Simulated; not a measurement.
# AlBO3: the cost of one run

Computed with an electronic-structure code (DFT PBE, scalar-relativistic, plane waves, PAW, unless a step's input says otherwise).

1 further run of the same task is left out (set aside as unsound or not needed).

**1. The system as given**

The structure is trigonal, space group R-3c (No. 167). Conventional cell: a = 4.464 Å, b = 4.464 Å, c = 13.745 Å, α = 90.00°, β = 90.00°, γ = 120.00°. Al (site symmetry -3) has 6 O at 1.92 Å as nearest neighbours. B (site symmetry 32) is surrounded by 3 O at 1.38 Å. Around O (site symmetry 2) lie 1 B at 1.38 Å and 2 Al at 1.92 Å.

Structure file:

```cif
data_structure
_symmetry_space_group_name_H-M 'P 1'
_symmetry_Int_Tables_number 1
_cell_length_a 5.2568
_cell_length_b 5.2568
_cell_length_c 5.2568
_cell_angle_alpha 50.248
_cell_angle_beta 50.248
_cell_angle_gamma 50.248
_cell_volume 79.06
loop_
_atom_site_label
_atom_site_type_symbol
_atom_site_fract_x
_atom_site_fract_y
_atom_site_fract_z
_atom_site_occupancy
Al1 Al 0.50000 0.50000 0.50000 1
Al2 Al 0.00000 0.00000 0.00000 1
B1 B 0.75000 0.75000 0.75000 1
B2 B 0.25000 0.25000 0.25000 1
O1 O 0.44093 0.05907 0.75000 1
O2 O 0.75000 0.44093 0.05907 1
O3 O 0.05907 0.75000 0.44093 1
O4 O 0.55907 0.94093 0.25000 1
O5 O 0.25000 0.55907 0.94093 1
O6 O 0.94093 0.25000 0.55907 1
```

(A quick probe on a coarse mesh, which set the mesh and smearing, is not shown.)

**3. Rough relaxation on the coarse mesh**

Contents of input.yaml:

```yaml
crystal:
  lattice:
    - [2.2319012563, 1.2885887911, 4.58167]
    - [-2.2319012563, 1.2885887911, 4.58167]
    - [0.0, -2.5771775823, 4.58167]
  atoms:
    - { symbol: Al, position: [0.5, 0.5, 0.5] }
    - { symbol: Al, position: [0.0, 0.0, 0.0] }
    - { symbol: B, position: [0.75, 0.75, 0.75] }
    - { symbol: B, position: [0.25, 0.25, 0.25] }
    - { symbol: O, position: [0.44093, 0.05907, 0.75] }
    - { symbol: O, position: [0.75, 0.44093, 0.05907] }
    - { symbol: O, position: [0.05907, 0.75, 0.44093] }
    - { symbol: O, position: [0.55907, 0.94093, 0.25] }
    - { symbol: O, position: [0.25, 0.55907, 0.94093] }
    - { symbol: O, position: [0.94093, 0.25, 0.55907] }
basis:
  ecutwfc: 420
kpoints:
  mp_grid: { grid: [6, 6, 6] }
hamiltonian:
  xc: pbe
scf:
  occupations: { method: gaussian, width: 0.1 }
  lower_state_search: "off"
output:
  forces: true
  stress: true
  eigenvalues: true
relax:
  adjacent_minimum: "off"
  f_tol: 0.04
  max_steps: 70
  cell: { stress_tol: 0.4 }
```

The run is started by

```console
$ dft run input.yaml --threads 1 --pin off --max-ram 2560MiB --backend cpu --events-out ev --progress --plain --runs-dir out
```

**Question.** How long does this run take on 1 thread of Arm Neoverse V2, shared host, and how much memory does it need?

About 21 s, with a peak of 0.38 GiB.
